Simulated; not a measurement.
# C on a Pb(100) slab cut from the Fm-3m phase: a line through an energy map

Method: DFT PBE, scalar-relativistic, plane waves, PAW.

## Step 1: The starting structure

The structure is orthorhombic, space group Pmm2 (No. 25). The conventional cell has a = 7.130 Å, b = 7.130 Å, c = 20.317 Å, α = 90.00°, β = 90.00°, γ = 90.00°. Pb (site symmetry m) is surrounded by 8 Pb at 3.49 to 3.56 Å. Pb (site symmetry m) has 12 Pb at 3.49 to 3.56 Å as nearest neighbours. Pb (site symmetry m) is surrounded by 1 C at 2.16 Å. C (site symmetry mm2) has 2 Pb at 2.16 Å as nearest neighbours.

Structure file:

```xyz
13
Lattice="7.1295 0.0000 0.0000 0.0000 7.1295 0.0000 0.0000 0.0000 20.3171" Properties=species:S:1:pos:R:3 pbc="T T T"
Pb    1.7824    1.7824    4.0000
Pb    1.7824    5.3471    4.0000
Pb    5.3471    1.7824    4.0000
Pb    5.3471    5.3471    4.0000
Pb    0.0000    0.0000    6.4096
Pb    0.0000    3.5648    6.4096
Pb    3.5648    0.0000    6.4096
Pb    3.5648    3.5648    6.4096
Pb    1.7824    1.7824    8.8171
Pb    1.7824    5.3471    8.8171
Pb    5.3471    1.7824    8.8171
Pb    5.3471    5.3471    8.8171
C     1.7824    3.5648   10.0403
```

This is the start of the line's first point, built on a substrate relaxed beforehand with the same method.

## Step 2: Plan of the line

Atoms count from 1 in the order of the input.

C is moved over the surface cell; relaxed at each place: the height of the adsorbate's atoms; substrate rigid; the origin of the map has the adsorbate above Pb9.

- position of C13 along the first surface vector, from above Pb9: 8 values from 0.000 to 0.875, periodic
- position of C13 along the second surface vector, from above Pb9: 8 values from 0.000 to 0.875, periodic

Relaxed at each point: the height of the adsorbate's atoms; substrate rigid. Points are written as (first, second).

The two vectors of the plane (Å): (3.565, 0.000, 0.000); (0.000, 3.565, 0.000).

## Step 3: Grid point (0/8, 4/8) of the map's two axes

Input file input.yaml:

```yaml
crystal:
  lattice:
    - [7.1295023335, 0.0, 0.0]
    - [0.0, 7.1295023335, 0.0]
    - [0.0, 0.0, 20.3170895684]
  atoms:
    - { symbol: Pb, position: [0.25, 0.25, 0.1968785926] }
    - { symbol: Pb, position: [0.25, 0.75, 0.1968785926] }
    - { symbol: Pb, position: [0.75, 0.25, 0.1968785926] }
    - { symbol: Pb, position: [0.75, 0.75, 0.1968785926] }
    - { symbol: Pb, position: [0.0, 0.0, 0.3154778686] }
    - { symbol: Pb, position: [0.0, 0.5, 0.3154778686] }
    - { symbol: Pb, position: [0.5, 0.0, 0.3154778686] }
    - { symbol: Pb, position: [0.5, 0.5, 0.3154778686] }
    - { symbol: Pb, position: [0.25, 0.25, 0.4339740463] }
    - { symbol: Pb, position: [0.25, 0.75, 0.4339740463] }
    - { symbol: Pb, position: [0.75, 0.25, 0.4339740463] }
    - { symbol: Pb, position: [0.75, 0.75, 0.4339740463] }
    - { symbol: C, position: [0.25, 0.5, 0.4941821653] }
basis:
  ecutwfc: 420
kpoints:
  mp_grid: { grid: [4, 4, 1] }
hamiltonian:
  xc: pbe
scf:
  occupations: { method: gaussian, width: 0.1 }
output:
  forces: true
  eigenvalues: true
relax:
  adjacent_minimum: "off"
  f_tol: 0.025
  max_steps: 16
  constraints:
    - { sites: [0, 1, 2, 3, 4, 5, 6, 7, 8, 9, 10, 11] }
    - { sites: [12], fix: xy }
efield:
  axis: 3
  dipole_correction: true
  ramp_width: 0.04
```

Started as:

```console
> dft run input.yaml --threads 4 --pin off --max-ram 12288MiB --backend cpu --events-out ev --progress --plain --runs-dir out
```

What time and memory should one allow on 4 threads of Intel Xeon at 2.50GHz (Skylake/Cascade Lake), shared host?

About 2.7 min, with a peak of 2.5 GiB.
